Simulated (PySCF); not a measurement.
# Ways to converge the SCF of KAs (triplet), part 3 of 3

PySCF 2.14.0; each run moves one setting of the base script, with the edits that it forces. Earlier steps stand in the parts before.

### 5 Level shift 0.3 hartree

Edit 3 changes level shift: none → 0.3 hartree.

input.py

```python
from pyscf import gto, scf, mcscf, mrpt

mol = gto.M(
    atom='K 0 0 0; As 0 0 3.12',
    basis='3-21g',
    charge=0,
    spin=2,
    verbose=4,
)
mf = scf.ROHF(mol)
mf.level_shift = 0.3
mf.kernel()
mc = mcscf.CASSCF(mf, 5, 6)
mc.kernel()
mc.analyze()
mrpt.NEVPT(mc).kernel()
mf.dip_moment()
print('orbital energies (hartree):', mf.mo_energy[..., max(0, mol.nelec[1]-3):mol.nelec[0]+3].round(4))
```

Run with:

```sh
> OMP_NUM_THREADS=1 python input.py
```

Standard output:

```text
[lines on the frontier levels of each cycle are left out]
[... 24 set-up lines left out, the same as in an earlier log ...]
level_shift factor = 0.3
[... 11 set-up lines left out, the same as in an earlier log ...]
init E= -2816.73655342968
cycle= 1 E= -2819.56640100935  delta_E= -2.83  |g|= 0.167  |ddm|= 0.996
cycle= 2 E= -2819.57790889481  delta_E= -0.0115  |g|= 0.0363  |ddm|= 0.254
cycle= 3 E= -2819.5789990527  delta_E= -0.00109  |g|= 0.0178  |ddm|= 0.078
cycle= 4 E= -2819.57939015982  delta_E= -0.000391  |g|= 0.00921  |ddm|= 0.0583
cycle= 5 E= -2819.57955080192  delta_E= -0.000161  |g|= 0.0057  |ddm|= 0.0434
cycle= 6 E= -2819.57962621026  delta_E= -7.54e-05  |g|= 0.00378  |ddm|= 0.0319
cycle= 7 E= -2819.57966144762  delta_E= -3.52e-05  |g|= 0.0025  |ddm|= 0.0192
cycle= 8 E= -2819.57967914441  delta_E= -1.77e-05  |g|= 0.00167  |ddm|= 0.0127
cycle= 9 E= -2819.57968667333  delta_E= -7.53e-06  |g|= 0.00112  |ddm|= 0.00738
cycle= 10 E= -2819.57968999217  delta_E= -3.32e-06  |g|= 0.000749  |ddm|= 0.00455
cycle= 11 E= -2819.57969134075  delta_E= -1.35e-06  |g|= 0.000489  |ddm|= 0.00271
cycle= 12 E= -2819.57969187605  delta_E= -5.35e-07  |g|= 0.000312  |ddm|= 0.00161
cycle= 13 E= -2819.57969208989  delta_E= -2.14e-07  |g|= 0.0002  |ddm|= 0.000973
cycle= 14 E= -2819.57969217701  delta_E= -8.71e-08  |g|= 0.000123  |ddm|= 0.000596
cycle= 15 E= -2819.57969221054  delta_E= -3.35e-08  |g|= 7.86e-05  |ddm|= 0.000373
cycle= 16 E= -2819.57969222413  delta_E= -1.36e-08  |g|= 4.92e-05  |ddm|= 0.000232
cycle= 17 E= -2819.57969222939  delta_E= -5.27e-09  |g|= 3.08e-05  |ddm|= 0.000146
cycle= 18 E= -2819.57969223144  delta_E= -2.05e-09  |g|= 1.91e-05  |ddm|= 9.26e-05
cycle= 19 E= -2819.57969223222  delta_E= -7.79e-10  |g|= 1.18e-05  |ddm|= 5.91e-05
Extra cycle  E= -2819.5796922326  delta_E= -3.8e-10  |g|= 6.01e-06  |ddm|= 5.87e-05
converged SCF energy = -2819.5796922326

******** <class 'pyscf.mcscf.mc1step.CASSCF'> ********
CAS (4e+2e, 5o), ncore = 23, nvir = 11
max_cycle_macro = 50
max_cycle_micro = 4
conv_tol = 1e-07
conv_tol_grad = None
orbital rotation max_stepsize = 0.02
orbital rotation threshold for CI restart = 0.01
augmented hessian ah_max_cycle = 30
augmented hessian ah_conv_tol = 1e-12
augmented hessian ah_linear dependence = 1e-14
augmented hessian ah_level shift = 1e-08
augmented hessian ah_start_tol = 2.5
augmented hessian ah_start_cycle = 3
augmented hessian ah_grad_trust_region = 3
kf_trust_region = 3
kf_interval = 4
ci_response_space = 4
ci_grad_trust_region = 3
with_dep4 0
natorb = False
canonicalization = True
sorting_mo_energy = False
ao2mo_level = 2
internal_rotation = False
******** <class 'pyscf.fci.direct_spin1.FCISolver'> ********
max. cycles = 50
conv_tol = 1e-08
davidson only = False
linear dependence = 1e-12
level shift = 0.001
max iter space = 12
nroots = 1
pspace_size = 400
spin = None
CASCI E = -2819.58095751650  S^2 = 2.0000000
Set conv_tol_grad to 0.000316228
macro iter   1 ( 21 JK    4 micro), CASSCF E = -2819.58621678403  dE = -5.25926752e-03  S^2 = 2.0000000
               |grad[o]|=0.00855  |grad[c]|=0.00848  |ddm|= 0.15  |maxRot[o]|=0.311
macro iter   2 ( 21 JK    4 micro), CASSCF E = -2819.59004553373  dE = -3.82874970e-03  S^2 = 2.0000000
               |grad[o]|=0.0304  |grad[c]|=0.0146  |ddm|=0.0713  |maxRot[o]|=0.205
macro iter   3 ( 20 JK    4 micro), CASSCF E = -2819.59049245313  dE = -4.46919398e-04  S^2 = 2.0000000
               |grad[o]|=0.0177  |grad[c]|=0.0109  |ddm|=0.0355  |maxRot[o]|=0.179
macro iter   4 ( 21 JK    4 micro), CASSCF E = -2819.59056869835  dE = -7.62452241e-05  S^2 = 2.0000000
               |grad[o]|=0.00773  |grad[c]|=0.00532  |ddm|=0.0162  |maxRot[o]|=0.00558
macro iter   5 (  7 JK    2 micro), CASSCF E = -2819.59061257461  dE = -4.38762590e-05  S^2 = 2.0000000
               |grad[o]|=0.00488  |grad[c]|=0.00355  |ddm|=0.00485  |maxRot[o]|=0.0699
macro iter   6 (  7 JK    2 micro), CASSCF E = -2819.59065410445  dE = -4.15298432e-05  S^2 = 2.0000000
               |grad[o]|=0.00446  |grad[c]|=0.00424  |ddm|=0.00573  |maxRot[o]|=0.0699
macro iter   7 (  7 JK    2 micro), CASSCF E = -2819.59068840422  dE = -3.42997637e-05  S^2 = 2.0000000
               |grad[o]|=0.00391  |grad[c]|=0.00483  |ddm|=0.00709  |maxRot[o]|=0.0699
macro iter   8 ( 16 JK    4 micro), CASSCF E = -2819.59068721920  dE =  1.18502066e-06  S^2 = 2.0000000
               |grad[o]|=0.00316  |grad[c]|=0.0103  |ddm|=0.0119  |maxRot[o]|=0.0899
macro iter   9 ( 21 JK    4 micro), CASSCF E = -2819.59069191014  dE = -4.69094857e-06  S^2 = 2.0000000
               |grad[o]|=0.0018  |grad[c]|=0.000702  |ddm|=0.00285  |maxRot[o]|=0.00503
macro iter  10 ( 21 JK    4 micro), CASSCF E = -2819.59069680696  dE = -4.89681588e-06  S^2 = 2.0000000
               |grad[o]|=0.00158  |grad[c]|=0.00191  |ddm|=0.00399  |maxRot[o]|=0.00311
macro iter  11 (  7 JK    2 micro), CASSCF E = -2819.59071129904  dE = -1.44920782e-05  S^2 = 2.0000000
               |grad[o]|=0.00124  |grad[c]|=0.00245  |ddm|=0.0019  |maxRot[o]|=0.0518
macro iter  12 (  7 JK    2 micro), CASSCF E = -2819.59072318303  dE = -1.18839916e-05  S^2 = 2.0000000
               |grad[o]|=0.00115  |grad[c]|=0.00355  |ddm|=0.00271  |maxRot[o]|=0.0602
macro iter  13 (  5 JK    1 micro), CASSCF E = -2819.59072857728  dE = -5.39425355e-06  S^2 = 2.0000000
               |grad[o]|=0.00098  |grad[c]|=0.00325  |ddm|=0.00388  |maxRot[o]|=0.0556
macro iter  14 (  9 JK    4 micro), CASSCF E = -2819.59073028865  dE = -1.71136571e-06  S^2 = 2.0000000
               |grad[o]|=0.000652  |grad[c]|=0.000102  |ddm|=0.00541  |maxRot[o]|=0.00461
macro iter  15 (  3 JK    1 micro), CASSCF E = -2819.59073033064  dE = -4.19872777e-08  S^2 = 2.0000000
               |grad[o]|=0.000121  |grad[c]|=4.61e-05  |ddm|=0.00053  |maxRot[o]|=0.000406
1-step CASSCF converged in  15 macro (193 JK  44 micro) steps
CASSCF canonicalization
Density matrix diagonal elements [1.99869915 1.82818075 1.         1.         0.1731201 ]
CASSCF energy = -2819.59073033064
CASCI E = -2819.59073033064  E(CI) = -6.90766746041891  S^2 = 2.0000000
Natural occ [1.99962026 1.8679875  1.         1.         0.13239224]
Natural orbital (expansion on meta-Lowdin AOs) in CAS space
               #1        #2        #3        #4        #5
0 K 1s           0.00028   0.00091   0.00000   0.00000  -0.00120
0 K 2s          -0.00009   0.00459   0.00000   0.00000  -0.00465
0 K 3s           0.00675   0.01338   0.00000   0.00000  -0.01406
0 K 4s           0.13946  -0.49723  -0.00000   0.00000   0.81861
0 K 5s          -0.00079   0.07145  -0.00000   0.00000  -0.14059
0 K 2px          0.00000  -0.00000  -0.00019  -0.00029   0.00000
0 K 2py         -0.00000  -0.00000  -0.00029   0.00019  -0.00000
0 K 2pz         -0.00048  -0.00061   0.00000  -0.00000   0.00010
0 K 3px         -0.00000  -0.00000   0.00004   0.00005   0.00000
0 K 3py          0.00000   0.00000   0.00005  -0.00004   0.00000
0 K 3pz         -0.04676   0.01562  -0.00000   0.00000   0.01373
0 K 4px         -0.00000  -0.00000   0.02953   0.04473   0.00000
0 K 4py         -0.00000   0.00000   0.04473  -0.02953  -0.00000
0 K 4pz          0.01340   0.00557   0.00000  -0.00000  -0.00219
0 K 5px         -0.00000   0.00000  -0.00125  -0.00190  -0.00000
0 K 5py          0.00000  -0.00000  -0.00190   0.00125   0.00000
0 K 5pz          0.00337   0.06462   0.00000  -0.00000  -0.13099
1 As 1s         -0.00116   0.00001   0.00000  -0.00000  -0.00001
1 As 2s          0.00426  -0.00001  -0.00000   0.00000  -0.00013
1 As 3s          0.06000  -0.00155   0.00000   0.00000   0.00166
1 As 4s          0.98249   0.04551   0.00000   0.00000  -0.12565
1 As 5s          0.05786   0.02049   0.00000  -0.00000  -0.05961
1 As 2px         0.00000  -0.00000   0.00092   0.00140  -0.00000
1 As 2py         0.00000   0.00000   0.00140  -0.00092   0.00000
1 As 2pz        -0.00002   0.00150  -0.00000   0.00000   0.00089
1 As 3px         0.00000   0.00000  -0.00465  -0.00705   0.00000
1 As 3py        -0.00000  -0.00000  -0.00705   0.00465  -0.00000
1 As 3pz        -0.00208  -0.00714   0.00000  -0.00000  -0.00527
1 As 4px        -0.00000  -0.00000   0.54993   0.83301  -0.00000
1 As 4py         0.00000   0.00000   0.83301  -0.54993   0.00000
1 As 4pz         0.02768   0.85971  -0.00000   0.00000   0.50825
1 As 5px        -0.00000  -0.00000   0.01477   0.02237   0.00000
1 As 5py         0.00000   0.00000   0.02237  -0.01477  -0.00000
1 As 5pz         0.00181   0.03683  -0.00000   0.00000  -0.12184
1 As 3dxy        0.00000   0.00000   0.00000  -0.00000  -0.00000
1 As 3dyz        0.00000  -0.00000   0.00057  -0.00038   0.00000
1 As 3dz^2       0.07142   0.00093  -0.00000   0.00000  -0.00181
1 As 3dxz       -0.00000   0.00000   0.00038   0.00057  -0.00000
1 As 3dx2-y2    -0.00000  -0.00000  -0.00000   0.00000   0.00000
<mo_coeff-mcscf|mo_coeff-hf>  1      1        1.00000000
<mo_coeff-mcscf|mo_coeff-hf>  2      2        1.00000000
<mo_coeff-mcscf|mo_coeff-hf>  3      3        0.99999982
<mo_coeff-mcscf|mo_coeff-hf>  4      5        0.95442123
<mo_coeff-mcscf|mo_coeff-hf>  5      4        0.95442123
<mo_coeff-mcscf|mo_coeff-hf>  6      6        0.99999999
<mo_coeff-mcscf|mo_coeff-hf>  7      7        0.99999960
<mo_coeff-mcscf|mo_coeff-hf>  8      8        0.99271136
<mo_coeff-mcscf|mo_coeff-hf>  9      9        0.99271136
<mo_coeff-mcscf|mo_coeff-hf>  10     10       0.99999958
<mo_coeff-mcscf|mo_coeff-hf>  11     11       0.99997233
<mo_coeff-mcscf|mo_coeff-hf>  12     12       0.98697046
<mo_coeff-mcscf|mo_coeff-hf>  13     13       0.98697046
<mo_coeff-mcscf|mo_coeff-hf>  14     14       0.99999601
<mo_coeff-mcscf|mo_coeff-hf>  15     15       0.78343644
<mo_coeff-mcscf|mo_coeff-hf>  15     16       0.62147192
<mo_coeff-mcscf|mo_coeff-hf>  16     15      -0.62147192
<mo_coeff-mcscf|mo_coeff-hf>  16     16       0.78343644
<mo_coeff-mcscf|mo_coeff-hf>  17     17       0.82937370
<mo_coeff-mcscf|mo_coeff-hf>  17     18       0.55869401
<mo_coeff-mcscf|mo_coeff-hf>  18     17      -0.55869401
<mo_coeff-mcscf|mo_coeff-hf>  18     18       0.82937370
<mo_coeff-mcscf|mo_coeff-hf>  19     19       0.99746881
<mo_coeff-mcscf|mo_coeff-hf>  20     20       0.99982050
<mo_coeff-mcscf|mo_coeff-hf>  21     23       0.99968142
<mo_coeff-mcscf|mo_coeff-hf>  22     21       0.91485900
<mo_coeff-mcscf|mo_coeff-hf>  22     22      -0.40377067
<mo_coeff-mcscf|mo_coeff-hf>  23     21       0.40377067
<mo_coeff-mcscf|mo_coeff-hf>  23     22       0.91485900
<mo_coeff-mcscf|mo_coeff-hf>  24     24       0.99703040
<mo_coeff-mcscf|mo_coeff-hf>  25     25       0.99760700
<mo_coeff-mcscf|mo_coeff-hf>  26     26       0.99892639
<mo_coeff-mcscf|mo_coeff-hf>  27     27       0.99892639
<mo_coeff-mcscf|mo_coeff-hf>  28     28       0.76101180
<mo_coeff-mcscf|mo_coeff-hf>  28     35       0.48244335
<mo_coeff-mcscf|mo_coeff-hf>  29     30       0.95107556
<mo_coeff-mcscf|mo_coeff-hf>  30     29       0.95107556
<mo_coeff-mcscf|mo_coeff-hf>  31     28      -0.45745464
<mo_coeff-mcscf|mo_coeff-hf>  31     31       0.88462297
<mo_coeff-mcscf|mo_coeff-hf>  32     32       0.92040894
<mo_coeff-mcscf|mo_coeff-hf>  33     33       0.68603054
<mo_coeff-mcscf|mo_coeff-hf>  33     34       0.72713141
<mo_coeff-mcscf|mo_coeff-hf>  34     33       0.72713141
<mo_coeff-mcscf|mo_coeff-hf>  34     34      -0.68603054
<mo_coeff-mcscf|mo_coeff-hf>  35     35       0.83752679
<mo_coeff-mcscf|mo_coeff-hf>  36     36       0.98643094
<mo_coeff-mcscf|mo_coeff-hf>  37     38       0.94369500
<mo_coeff-mcscf|mo_coeff-hf>  38     37       0.94369500
<mo_coeff-mcscf|mo_coeff-hf>  39     39       0.97553539
** Largest CI components **
  [alpha occ-orbitals] [beta occ-orbitals]            CI coefficient
  [0 1 2 3]            [0 1]                           0.926437836003
  [0 1 2 3]            [0 4]                          -0.285336296180
  [0 1 2 4]            [0 3]                          -0.110418402794
  [0 1 3 4]            [0 2]                           0.110418402794
  [0 2 3 4]            [0 4]                          -0.175148123752
 ** Mulliken pop on meta-lowdin orthogonal AOs  **
 ** Mulliken pop  **
pop of  0 K 1s            2.00000
pop of  0 K 2s            1.99994
pop of  0 K 3s            1.99957
pop of  0 K 4s            0.59063
pop of  0 K 5s            0.01222
pop of  0 K 2px           2.00000
pop of  0 K 2py           2.00000
pop of  0 K 2pz           1.99999
pop of  0 K 3px           1.99996
pop of  0 K 3py           1.99996
pop of  0 K 3pz           1.99957
pop of  0 K 4px           0.00290
pop of  0 K 4py           0.00290
pop of  0 K 4pz           0.00044
pop of  0 K 5px           0.00004
pop of  0 K 5py           0.00004
pop of  0 K 5pz           0.01012
pop of  1 As 1s           2.00000
pop of  1 As 2s           1.99997
pop of  1 As 3s           1.99977
pop of  1 As 4s           1.95763
pop of  1 As 5s           0.00843
pop of  1 As 2px          1.99998
pop of  1 As 2py          1.99998
pop of  1 As 2pz          1.99998
pop of  1 As 3px          1.99981
pop of  1 As 3py          1.99981
pop of  1 As 3pz          1.99984
pop of  1 As 4px          0.99649
pop of  1 As 4py          0.99649
pop of  1 As 4pz          1.41732
pop of  1 As 5px          0.00085
pop of  1 As 5py          0.00085
pop of  1 As 5pz          0.00464
pop of  1 As 3dxy         2.00000
pop of  1 As 3dyz         1.99997
pop of  1 As 3dz^2        1.99995
pop of  1 As 3dxz         1.99997
pop of  1 As 3dx2-y2      2.00000
 ** Mulliken atomic charges  **
charge of    0K =      0.38172
charge of    1As =     -0.38172
Mulliken spin population analysis on meta-Lowdin AOs:
 ** Mulliken pop on meta-lowdin orthogonal AOs  **
 ** Mulliken pop  **
pop of  0 K 1s           -0.00000
pop of  0 K 2s           -0.00001
pop of  0 K 3s           -0.00009
pop of  0 K 4s           -0.18618
pop of  0 K 5s           -0.00454
pop of  0 K 2px           0.00000
pop of  0 K 2py           0.00000
pop of  0 K 2pz          -0.00000
pop of  0 K 3px           0.00000
pop of  0 K 3py           0.00000
pop of  0 K 3pz           0.00012
pop of  0 K 4px           0.00280
pop of  0 K 4py           0.00280
pop of  0 K 4pz          -0.00001
pop of  0 K 5px           0.00001
pop of  0 K 5py           0.00001
pop of  0 K 5pz          -0.00382
pop of  1 As 1s          -0.00000
pop of  1 As 2s           0.00000
pop of  1 As 3s          -0.00000
pop of  1 As 4s          -0.00255
pop of  1 As 5s          -0.00053
pop of  1 As 2px          0.00000
pop of  1 As 2py          0.00000
pop of  1 As 2pz          0.00000
pop of  1 As 3px          0.00007
pop of  1 As 3py          0.00007
pop of  1 As 3pz          0.00002
pop of  1 As 4px          0.97186
pop of  1 As 4py          0.97186
pop of  1 As 4pz          0.24860
pop of  1 As 5px          0.00070
pop of  1 As 5py          0.00070
pop of  1 As 5pz         -0.00190
pop of  1 As 3dxy         0.00000
pop of  1 As 3dyz         0.00000
pop of  1 As 3dz^2       -0.00000
pop of  1 As 3dxz         0.00000
pop of  1 As 3dx2-y2     -0.00000
 ** Mulliken atomic charges  **
charge of    0K =     19.18891
charge of    1As =     30.81109
spop of 0 K 1s         -0.00000
spop of 0 K 2s         -0.00001
spop of 0 K 3s         -0.00009
spop of 0 K 4s         -0.18618
spop of 0 K 5s         -0.00454
spop of 0 K 2px         0.00000
spop of 0 K 2py         0.00000
spop of 0 K 2pz        -0.00000
spop of 0 K 3px         0.00000
spop of 0 K 3py         0.00000
spop of 0 K 3pz         0.00012
spop of 0 K 4px         0.00280
spop of 0 K 4py         0.00280
spop of 0 K 4pz        -0.00001
spop of 0 K 5px         0.00001
spop of 0 K 5py         0.00001
spop of 0 K 5pz        -0.00382
spop of 1 As 1s        -0.00000
spop of 1 As 2s         0.00000
spop of 1 As 3s        -0.00000
spop of 1 As 4s        -0.00255
spop of 1 As 5s        -0.00053
spop of 1 As 2px        0.00000
spop of 1 As 2py        0.00000
spop of 1 As 2pz        0.00000
spop of 1 As 3px        0.00007
spop of 1 As 3py        0.00007
spop of 1 As 3pz        0.00002
spop of 1 As 4px        0.97186
spop of 1 As 4py        0.97186
spop of 1 As 4pz        0.24860
spop of 1 As 5px        0.00070
spop of 1 As 5py        0.00070
spop of 1 As 5pz       -0.00190
spop of 1 As 3dxy       0.00000
spop of 1 As 3dyz       0.00000
spop of 1 As 3dz^2     -0.00000
spop of 1 As 3dxz       0.00000
spop of 1 As 3dx2-y2   -0.00000
Mulliken atomic spins:
spin of  0K =     -0.18891
spin of  1As =      2.18891

******** <class 'pyscf.mrpt.nevpt2.NEVPT'> ********
NEVPT2 (4e+2e, 5o), ncore = 23, nvir = 11
root = 0
Natural occ [1.99962026 1.8679875  1.         1.         0.13239224]
Natural orbital (expansion on meta-Lowdin AOs) in CAS space
               #1        #2        #3        #4        #5
0 K 1s           0.00028   0.00091   0.00000   0.00000  -0.00120
0 K 2s          -0.00009   0.00459   0.00000   0.00000  -0.00465
0 K 3s           0.00675   0.01338   0.00000   0.00000  -0.01406
0 K 4s           0.13946  -0.49723  -0.00000   0.00000   0.81861
0 K 5s          -0.00079   0.07145  -0.00000   0.00000  -0.14059
0 K 2px          0.00000  -0.00000  -0.00019  -0.00029   0.00000
0 K 2py         -0.00000  -0.00000  -0.00029   0.00019  -0.00000
0 K 2pz         -0.00048  -0.00061   0.00000  -0.00000   0.00010
0 K 3px         -0.00000  -0.00000   0.00004   0.00005   0.00000
0 K 3py          0.00000   0.00000   0.00005  -0.00004   0.00000
0 K 3pz         -0.04676   0.01562  -0.00000   0.00000   0.01373
0 K 4px         -0.00000  -0.00000   0.02953   0.04473   0.00000
0 K 4py         -0.00000   0.00000   0.04473  -0.02953  -0.00000
0 K 4pz          0.01340   0.00557   0.00000  -0.00000  -0.00219
0 K 5px         -0.00000   0.00000  -0.00125  -0.00190  -0.00000
0 K 5py          0.00000  -0.00000  -0.00190   0.00125   0.00000
0 K 5pz          0.00337   0.06462   0.00000  -0.00000  -0.13099
1 As 1s         -0.00116   0.00001   0.00000  -0.00000  -0.00001
1 As 2s          0.00426  -0.00001  -0.00000   0.00000  -0.00013
1 As 3s          0.06000  -0.00155   0.00000   0.00000   0.00166
1 As 4s          0.98249   0.04551   0.00000   0.00000  -0.12565
1 As 5s          0.05786   0.02049   0.00000  -0.00000  -0.05961
1 As 2px         0.00000  -0.00000   0.00092   0.00140  -0.00000
1 As 2py         0.00000   0.00000   0.00140  -0.00092   0.00000
1 As 2pz        -0.00002   0.00150  -0.00000   0.00000   0.00089
1 As 3px         0.00000   0.00000  -0.00465  -0.00705   0.00000
1 As 3py        -0.00000  -0.00000  -0.00705   0.00465  -0.00000
1 As 3pz        -0.00208  -0.00714   0.00000  -0.00000  -0.00527
1 As 4px        -0.00000  -0.00000   0.54993   0.83301  -0.00000
1 As 4py         0.00000   0.00000   0.83301  -0.54993   0.00000
1 As 4pz         0.02768   0.85971  -0.00000   0.00000   0.50825
1 As 5px        -0.00000  -0.00000   0.01477   0.02237   0.00000
1 As 5py         0.00000   0.00000   0.02237  -0.01477  -0.00000
1 As 5pz         0.00181   0.03683  -0.00000   0.00000  -0.12184
1 As 3dxy        0.00000   0.00000   0.00000  -0.00000  -0.00000
1 As 3dyz        0.00000  -0.00000   0.00057  -0.00038   0.00000
1 As 3dz^2       0.07142   0.00093  -0.00000   0.00000  -0.00181
1 As 3dxz       -0.00000   0.00000   0.00038   0.00057  -0.00000
1 As 3dx2-y2    -0.00000  -0.00000  -0.00000   0.00000   0.00000
<CAS-nat-orb|mo-hf>  24     24       0.99350263
<CAS-nat-orb|mo-hf>  25     25       0.98329947
<CAS-nat-orb|mo-hf>  26     27       0.98603515
<CAS-nat-orb|mo-hf>  27     26       0.98603515
<CAS-nat-orb|mo-hf>  28     28       0.74722322
<CAS-nat-orb|mo-hf>  28     35       0.48442426
Sr    (-1)',   E = -0.00779429265431
Si    (+1)',   E = -0.00003961134034
Sijrs (0)  ,   E = -0.00213532804191
Sijr  (+1) ,   E = -0.00096132144328
Srsi  (-1) ,   E = -0.00069455891487
Srs   (-2) ,   E = -0.00806989683641
Sij   (+2) ,   E = -0.00007535838535
Sir   (0)' ,   E = -0.00082170588573
Nevpt2 Energy = -0.020592073502209
Dipole moment(X, Y, Z, Debye):  0.00000, -0.00000, -10.95797
orbital energies (hartree): [-0.9574 -0.584  -0.1958 -0.063  -0.063  -0.0122  0.0281  0.0281]
```

Run time: 2.1 s. Hardware: 1 thread of Arm Neoverse V2, shared host.

Result: E(SCF) = -2819.579692 Eh (no change), 19 cycles, E(CAS) − E(SCF) = -0.01104 Eh, NEVPT2 = -0.02059 Eh, μ = 10.96 D (of the SCF density).

Natural occupations of the active orbitals: 2.00, 1.87, 1.00, 1.00, 0.13. 2 lie more than 0.1 from a whole number, so several configurations matter.

### 6 Side by side

This closing draws on all 3 parts.

```
                    run  E(SCF) (hartree)  from base (eV)   cycles  SCF dipole (D)                                                                 after the SCF
                   base      -2819.579692               0       10           10.96  NEVPT2 correlation -0.861 eV (from the SCF energy, the CASSCF gain included)
           DIIS space 2      -2819.579692          0.0000       16           10.96  NEVPT2 correlation -0.861 eV (from the SCF energy, the CASSCF gain included)
 second-order solver on      -2819.579692          0.0000  3 macro           10.96  NEVPT2 correlation -0.861 eV (from the SCF energy, the CASSCF gain included)
level shift 0.3 hartree      -2819.579692          0.0000       19           10.96  NEVPT2 correlation -0.861 eV (from the SCF energy, the CASSCF gain included)
```

Wall time on 1 thread of Arm Neoverse V2, shared host, start-up included: base 2.1 s; DIIS space 2 2.1 s; second-order solver on 2.1 s; level shift 0.3 hartree 2.1 s.

Distance from each run's final energy (log10 hartree) by cycle:

```
                    run  cycle 1  cycle 2  cycle 3  cycle 5  cycle 8  cycle 12
                   base     -1.9     -2.2     -2.9     -4.5     -7.8      done
           DIIS space 2     -1.9     -2.2     -2.9     -4.0     -6.0      -7.7
 second-order solver on     -4.2     -9.8    < -11     done     done      done
level shift 0.3 hartree     -1.9     -2.7     -3.2     -3.8     -4.9      -6.4
```

In words: No change of the SCF energy comes from DIIS space 2 or second-order solver on or level shift 0.3 hartree. The base needs 10 cycles and the run with level shift 0.3 hartree needs 19.
